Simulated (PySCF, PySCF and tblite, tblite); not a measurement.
# C4H7FO2: conformers and averaged spectra, part 2 of 3

PySCF and tblite. Atoms count from 0. Earlier steps stand in the parts before.

## (8) Shieldings, conformer 2: PBE0/pcSseg-1

What the job is given:

```
{"job": {"xc": "PBE0", "basis": "pcSseg-1", "kind": "nmr", "pop": false}, "charge": 0, "multiplicity": 1}
F      1.512474    -0.759059    -1.359698
C      1.154940    -0.257214    -0.130455
C      0.554709     1.126113    -0.303638
O     -0.719628     1.062797    -0.886020
C     -1.569353     0.226066    -0.172650
O     -1.112293    -1.085174    -0.121419
C      0.133725    -1.175578     0.515823
H      2.062531    -0.199833     0.497663
H      1.192123     1.732992    -0.961964
H      0.510510     1.619708     0.690585
H     -2.536224     0.217719    -0.692249
H     -1.700477     0.619192     0.864409
H      0.468409    -2.220241     0.446769
H      0.047877    -0.907958     1.590676
```

What it wrote:

```text
coarse grid: 11944 points
cycle   1  E = -406.2355564658  dE =  1.135e+00  |g| = 8.325e-01  |ddm| = 3.201e+00
cycle   2  E = -406.0995132888  dE =  1.360e-01  |g| = 1.232e+00  |ddm| = 1.498e+00
cycle   3  E = -406.3531772561  dE = -2.537e-01  |g| = 6.719e-02  |ddm| = 9.720e-01
cycle   4  E = -406.3539233689  dE = -7.461e-04  |g| = 2.461e-02  |ddm| = 5.474e-02
cycle   5  E = -406.3540420455  dE = -1.187e-04  |g| = 9.548e-03  |ddm| = 2.264e-02
cycle   6  E = -406.3540585553  dE = -1.651e-05  |g| = 1.757e-03  |ddm| = 6.464e-03
cycle   7  E = -406.3540590154  dE = -4.600e-07  |g| = 4.210e-04  |ddm| = 1.470e-03
final grid: 116456 points
cycle   8  E = -406.4230653732  dE = -2.977e-05  |g| = 1.355e-02  |ddm| = 2.443e-02
cycle   9  E = -406.4230314871  dE =  3.389e-05  |g| = 1.959e-02  |ddm| = 1.851e-02
cycle  10  E = -406.4230976960  dE = -6.621e-05  |g| = 1.054e-03  |ddm| = 1.144e-02
cycle  11  E = -406.4230979241  dE = -2.281e-07  |g| = 1.839e-04  |ddm| = 1.090e-03
cycle  12  E = -406.4230979295  dE = -5.361e-09  |g| = 5.494e-05  |ddm| = 1.424e-04
cycle  13  E = -406.4230979299  dE = -4.477e-10  |g| = 2.299e-05  |ddm| = 5.863e-05
converged SCF energy = -406.4230979299

GIAO shielding tensors (ppm)
atom      isotropic    diamagn.    paramagn.     s11        s22        s33       span
  0 F      385.945     473.666     -87.721    329.449    413.807    414.580     85.131
  1 C       99.286     244.716    -145.430     68.668     80.406    148.784     80.115
  2 C      114.243     245.350    -131.107     93.734    106.919    142.077     48.343
  3 O      278.606     395.185    -116.578    197.023    304.661    334.134    137.111
  4 C       89.901     242.873    -152.972     68.340     90.537    110.825     42.484
  5 O      278.605     395.187    -116.582    197.004    304.682    334.128    137.124
  6 C      114.259     245.361    -131.102     93.690    106.929    142.158     48.467
  7 H       27.542      29.733      -2.191     23.569     27.706     31.353      7.784
  8 H       27.063      28.114      -1.051     23.380     25.801     32.007      8.627
  9 H       27.844      29.626      -1.782     24.220     26.992     32.320      8.100
 10 H       26.266      27.326      -1.060     22.147     25.392     31.259      9.112
 11 H       26.801      29.036      -2.236     21.958     27.072     31.371      9.413
 12 H       27.061      28.111      -1.051     23.379     25.796     32.007      8.628
 13 H       27.843      29.629      -1.786     24.223     26.989     32.318      8.095
```

Wall time 12 s (1 thread of Arm Neoverse V1, shared host); peak memory 0.88 GiB.

In short: HOMO -7.82 eV, LUMO 1.21 eV; dipole 3.14 D.

## (9) Single-point energy, conformer 2: PBE0/def2-TZVP

The job, as its differences from that of step 8:

```diff
@@ -1,2 +1,2 @@
-{"job": {"xc": "PBE0", "basis": "pcSseg-1", "kind": "nmr", "pop": false}, "charge": 0, "multiplicity": 1}
+{"job": {"xc": "PBE0", "basis": "def2-TZVP", "kind": "sp"}, "charge": 0, "multiplicity": 1}
 F      1.512474    -0.759059    -1.359698
```

What it wrote:

```text
coarse grid: 11944 points
cycle   1  E = -406.5108646375  dE =  1.127e+00  |g| = 8.519e-01  |ddm| = 2.790e+00
cycle   2  E = -406.3444058266  dE =  1.665e-01  |g| = 1.315e+00  |ddm| = 1.727e+00
cycle   3  E = -406.6327458422  dE = -2.883e-01  |g| = 7.049e-02  |ddm| = 1.180e+00
cycle   4  E = -406.6335323528  dE = -7.865e-04  |g| = 2.835e-02  |ddm| = 5.931e-02
cycle   5  E = -406.6336830398  dE = -1.507e-04  |g| = 1.106e-02  |ddm| = 2.323e-02
cycle   6  E = -406.6337046210  dE = -2.158e-05  |g| = 1.930e-03  |ddm| = 7.826e-03
cycle   7  E = -406.6337051529  dE = -5.319e-07  |g| = 6.311e-04  |ddm| = 2.123e-03
final grid: 116456 points
cycle   8  E = -406.6285786448  dE = -8.077e-05  |g| = 1.290e-02  |ddm| = 8.904e-02
cycle   9  E = -406.6285472968  dE =  3.135e-05  |g| = 1.870e-02  |ddm| = 1.670e-02
cycle  10  E = -406.6286073338  dE = -6.004e-05  |g| = 1.198e-03  |ddm| = 1.020e-02
cycle  11  E = -406.6286076028  dE = -2.691e-07  |g| = 3.339e-04  |ddm| = 1.533e-03
cycle  12  E = -406.6286076231  dE = -2.026e-08  |g| = 6.735e-05  |ddm| = 3.316e-04
cycle  13  E = -406.6286076237  dE = -6.301e-10  |g| = 3.000e-05  |ddm| = 7.414e-05
converged SCF energy = -406.6286076237
```

Run time: 13 s. Hardware: 1 thread of Arm Neoverse V1, shared host; peak memory 0.99 GiB.

This run: HOMO -7.83 eV, LUMO 1.06 eV; dipole 3.00 D.

## (10) Shieldings, conformer 3: PBE0/pcSseg-1

What the job is given:

```
{"job": {"xc": "PBE0", "basis": "pcSseg-1", "kind": "nmr", "pop": false}, "charge": 0, "multiplicity": 1}
F     -2.247420     0.001882     0.649370
C     -1.218565    -0.087098    -0.261566
C     -0.376907     1.184724    -0.266190
O      0.687243     1.068316     0.642755
C      1.605521     0.095968     0.249380
O      0.985705    -0.990689    -0.374227
C     -0.296937    -1.236294     0.143411
H     -1.668721    -0.249618    -1.256160
H     -0.998258     2.031658     0.057347
H     -0.009367     1.392220    -1.289771
H      2.136606    -0.211211     1.171004
H      2.333830     0.491580    -0.485909
H     -0.299716    -1.287580     1.248953
H     -0.633693    -2.204330    -0.250562
```

What it wrote:

```text
coarse grid: 11944 points
cycle   1  E = -406.2403029309  dE =  1.099e+00  |g| = 8.052e-01  |ddm| = 3.237e+00
cycle   2  E = -406.1387172691  dE =  1.016e-01  |g| = 1.132e+00  |ddm| = 1.222e+00
cycle   3  E = -406.3475966468  dE = -2.089e-01  |g| = 6.466e-02  |ddm| = 7.596e-01
cycle   4  E = -406.3482726686  dE = -6.760e-04  |g| = 2.540e-02  |ddm| = 5.349e-02
cycle   5  E = -406.3483910438  dE = -1.184e-04  |g| = 1.001e-02  |ddm| = 2.340e-02
cycle   6  E = -406.3484071919  dE = -1.615e-05  |g| = 2.747e-03  |ddm| = 7.244e-03
cycle   7  E = -406.3484085471  dE = -1.355e-06  |g| = 3.773e-04  |ddm| = 2.212e-03
final grid: 116456 points
cycle   8  E = -406.4183240527  dE = -3.245e-05  |g| = 1.319e-02  |ddm| = 2.552e-02
cycle   9  E = -406.4182941522  dE =  2.990e-05  |g| = 1.875e-02  |ddm| = 1.753e-02
cycle  10  E = -406.4183550884  dE = -6.094e-05  |g| = 9.032e-04  |ddm| = 1.039e-02
cycle  11  E = -406.4183552486  dE = -1.603e-07  |g| = 1.827e-04  |ddm| = 8.630e-04
cycle  12  E = -406.4183552548  dE = -6.107e-09  |g| = 3.647e-05  |ddm| = 1.351e-04
cycle  13  E = -406.4183552549  dE = -1.780e-10  |g| = 1.979e-05  |ddm| = 3.823e-05
converged SCF energy = -406.4183552549

GIAO shielding tensors (ppm)
atom      isotropic    diamagn.    paramagn.     s11        s22        s33       span
  0 F      382.272     472.085     -89.813    354.531    386.186    406.098     51.567
  1 C       94.605     246.509    -151.904     63.846     79.946    140.022     76.176
  2 C      116.428     245.982    -129.553     98.259    108.827    142.198     43.939
  3 O      295.717     396.569    -100.852    267.241    281.402    338.508     71.267
  4 C       90.353     240.621    -150.268     73.267     86.514    111.278     38.011
  5 O      298.998     396.999     -98.001    265.599    278.773    352.622     87.023
  6 C      120.844     246.157    -125.313     92.352    111.374    158.805     66.454
  7 H       26.724      29.815      -3.090     23.512     27.049     29.612      6.100
  8 H       27.298      28.353      -1.055     23.532     26.367     31.994      8.462
  9 H       27.693      29.641      -1.948     23.820     26.616     32.644      8.824
 10 H       26.217      27.860      -1.643     21.481     25.453     31.716     10.235
 11 H       26.438      27.998      -1.560     21.678     25.643     31.992     10.314
 12 H       27.729      29.654      -1.925     24.603     26.744     31.840      7.237
 13 H       27.363      28.464      -1.100     23.653     26.441     31.996      8.343
```

Wall time 12 s (1 thread of Arm Neoverse V1, shared host); peak memory 0.88 GiB.

This run: HOMO -7.48 eV, LUMO 1.45 eV; dipole 1.29 D.

## (11) Single-point energy, conformer 3: PBE0/def2-TZVP

The job, as its differences from that of step 10:

```diff
@@ -1,2 +1,2 @@
-{"job": {"xc": "PBE0", "basis": "pcSseg-1", "kind": "nmr", "pop": false}, "charge": 0, "multiplicity": 1}
+{"job": {"xc": "PBE0", "basis": "def2-TZVP", "kind": "sp"}, "charge": 0, "multiplicity": 1}
 F     -2.247420     0.001882     0.649370
```

What it wrote:

```text
coarse grid: 11944 points
cycle   1  E = -406.5140906339  dE =  1.091e+00  |g| = 8.252e-01  |ddm| = 2.805e+00
cycle   2  E = -406.3887703751  dE =  1.253e-01  |g| = 1.209e+00  |ddm| = 1.476e+00
cycle   3  E = -406.6258107373  dE = -2.370e-01  |g| = 6.701e-02  |ddm| = 9.519e-01
cycle   4  E = -406.6264822888  dE = -6.716e-04  |g| = 2.883e-02  |ddm| = 5.904e-02
cycle   5  E = -406.6266269340  dE = -1.446e-04  |g| = 1.220e-02  |ddm| = 2.490e-02
cycle   6  E = -406.6266512079  dE = -2.427e-05  |g| = 2.952e-03  |ddm| = 8.801e-03
cycle   7  E = -406.6266527564  dE = -1.548e-06  |g| = 5.425e-04  |ddm| = 2.678e-03
final grid: 116456 points
cycle   8  E = -406.6227083837  dE = -8.391e-05  |g| = 1.288e-02  |ddm| = 6.868e-02
cycle   9  E = -406.6226795876  dE =  2.880e-05  |g| = 1.831e-02  |ddm| = 1.606e-02
cycle  10  E = -406.6227374133  dE = -5.783e-05  |g| = 1.097e-03  |ddm| = 9.423e-03
cycle  11  E = -406.6227376273  dE = -2.139e-07  |g| = 3.173e-04  |ddm| = 1.290e-03
cycle  12  E = -406.6227376469  dE = -1.961e-08  |g| = 4.864e-05  |ddm| = 3.097e-04
cycle  13  E = -406.6227376472  dE = -3.276e-10  |g| = 2.303e-05  |ddm| = 4.710e-05
converged SCF energy = -406.6227376472
```

It took 13 s on 1 thread of Arm Neoverse V1, shared host; peak memory 0.98 GiB.

Key values: HOMO -7.48 eV, LUMO 1.36 eV; dipole 1.25 D.

## (12) Couplings, conformer 1: B3LYP/pcJ-1+pcSseg-1

What the job is given:

```
{"job": {"xc": "B3LYP", "basis": {"default": "pcSseg-1", "H": "pcJ-1", "F": "pcJ-1"}, "nuclei": ["H", "F", "P", "Si", "B"], "kind": "j"}, "charge": 0, "multiplicity": 1}
F     -2.289056    -0.329726     0.533565
C     -1.149225    -0.200186    -0.219868
C     -0.533644     1.171010     0.014387
O      0.711569     1.245723    -0.630099
C      1.571033     0.237869    -0.204708
O      1.076691    -1.034909    -0.472359
C     -0.141991    -1.265098     0.186115
H     -1.407136    -0.317205    -1.286305
H     -0.429763     1.323823     1.109236
H     -1.172083     1.972136    -0.383915
H      1.760752     0.343902     0.888722
H      2.509419     0.349675    -0.762867
H     -0.017267    -1.225125     1.288681
H     -0.489977    -2.272363    -0.082751
```

What it wrote:

```text
coarse grid: 11944 points
cycle   1  E = -406.6813536453  dE =  1.054e+00  |g| = 8.713e-01  |ddm| = 2.942e+00
cycle   2  E = -406.5225673674  dE =  1.588e-01  |g| = 1.310e+00  |ddm| = 1.552e+00
cycle   3  E = -406.8032662660  dE = -2.807e-01  |g| = 8.283e-02  |ddm| = 1.023e+00
cycle   4  E = -406.8044422283  dE = -1.176e-03  |g| = 3.313e-02  |ddm| = 7.895e-02
cycle   5  E = -406.8046542443  dE = -2.120e-04  |g| = 8.948e-03  |ddm| = 3.095e-02
cycle   6  E = -406.8046659462  dE = -1.170e-05  |g| = 2.637e-03  |ddm| = 7.242e-03
cycle   7  E = -406.8046671401  dE = -1.194e-06  |g| = 4.970e-04  |ddm| = 2.153e-03
final grid: 116456 points
cycle   8  E = -406.8847304482  dE = -7.613e-05  |g| = 8.539e-03  |ddm| = 2.424e-02
cycle   9  E = -406.8847145792  dE =  1.587e-05  |g| = 1.298e-02  |ddm| = 1.253e-02
cycle  10  E = -406.8847437658  dE = -2.919e-05  |g| = 7.522e-04  |ddm| = 7.605e-03
cycle  11  E = -406.8847438655  dE = -9.971e-08  |g| = 2.643e-04  |ddm| = 8.511e-04
cycle  12  E = -406.8847438797  dE = -1.424e-08  |g| = 4.428e-05  |ddm| = 2.376e-04
cycle  13  E = -406.8847438801  dE = -3.472e-10  |g| = 1.501e-05  |ddm| = 4.816e-05
converged SCF energy = -406.8847438801

Indirect spin-spin couplings (Hz)
  i      j    bonds     total        FC       PSO       DSO        SD
  0 F    7 H    2     56.880    51.513     9.509    -0.926    -3.215
  0 F    8 H    3      5.346     4.830     0.745     0.305    -0.534
  0 F    9 H    3     -0.005    -0.618     1.191    -0.221    -0.357
  0 F   10 H    5     -0.214     0.058     0.626    -0.747    -0.150
  0 F   11 H    5      4.113     4.603     1.106    -1.571    -0.026
  0 F   12 H    3      5.197     4.677     0.748     0.301    -0.530
  0 F   13 H    3      0.005    -0.609     1.190    -0.221    -0.355
  7 H    8 H    3     10.410    10.807     2.194    -2.590         -
  7 H    9 H    3      5.923     5.885    -0.155     0.193         -
  7 H   10 H    5     -0.370    -0.051     1.449    -1.768         -
  7 H   11 H    5     -0.277    -0.026     0.990    -1.242         -
  7 H   12 H    3     10.422    10.818     2.195    -2.591         -
  7 H   13 H    3      5.914     5.876    -0.152     0.190         -
  8 H    9 H    2    -12.060   -12.002     1.544    -1.602         -
  8 H   10 H    4      0.297     0.016    -1.673     1.954         -
  8 H   11 H    4     -0.911    -0.582     1.482    -1.811         -
  8 H   13 H    4     -0.681    -0.418     1.374    -1.637         -
  9 H   10 H    4     -0.826    -0.517     1.457    -1.767         -
  9 H   11 H    4      0.247     0.553     1.760    -2.066         -
  9 H   12 H    4     -0.679    -0.416     1.375    -1.638         -
  9 H   13 H    4      2.158     2.443     1.622    -1.907         -
 10 H   11 H    2     -7.825    -7.729     1.735    -1.831         -
 10 H   12 H    4      0.287     0.003    -1.685     1.969         -
 10 H   13 H    4     -0.821    -0.512     1.454    -1.763         -
 11 H   12 H    4     -0.904    -0.576     1.481    -1.809         -
 11 H   13 H    4      0.255     0.561     1.761    -2.066         -
 12 H   13 H    2    -12.050   -11.992     1.545    -1.603         -
```

Run time: 23 s. Hardware: 1 thread of Arm Neoverse V1, shared host; peak memory 0.88 GiB.

Key values: HOMO -7.64 eV, LUMO 1.18 eV; dipole 0.74 D.

(Continued in part 3 of 3.)
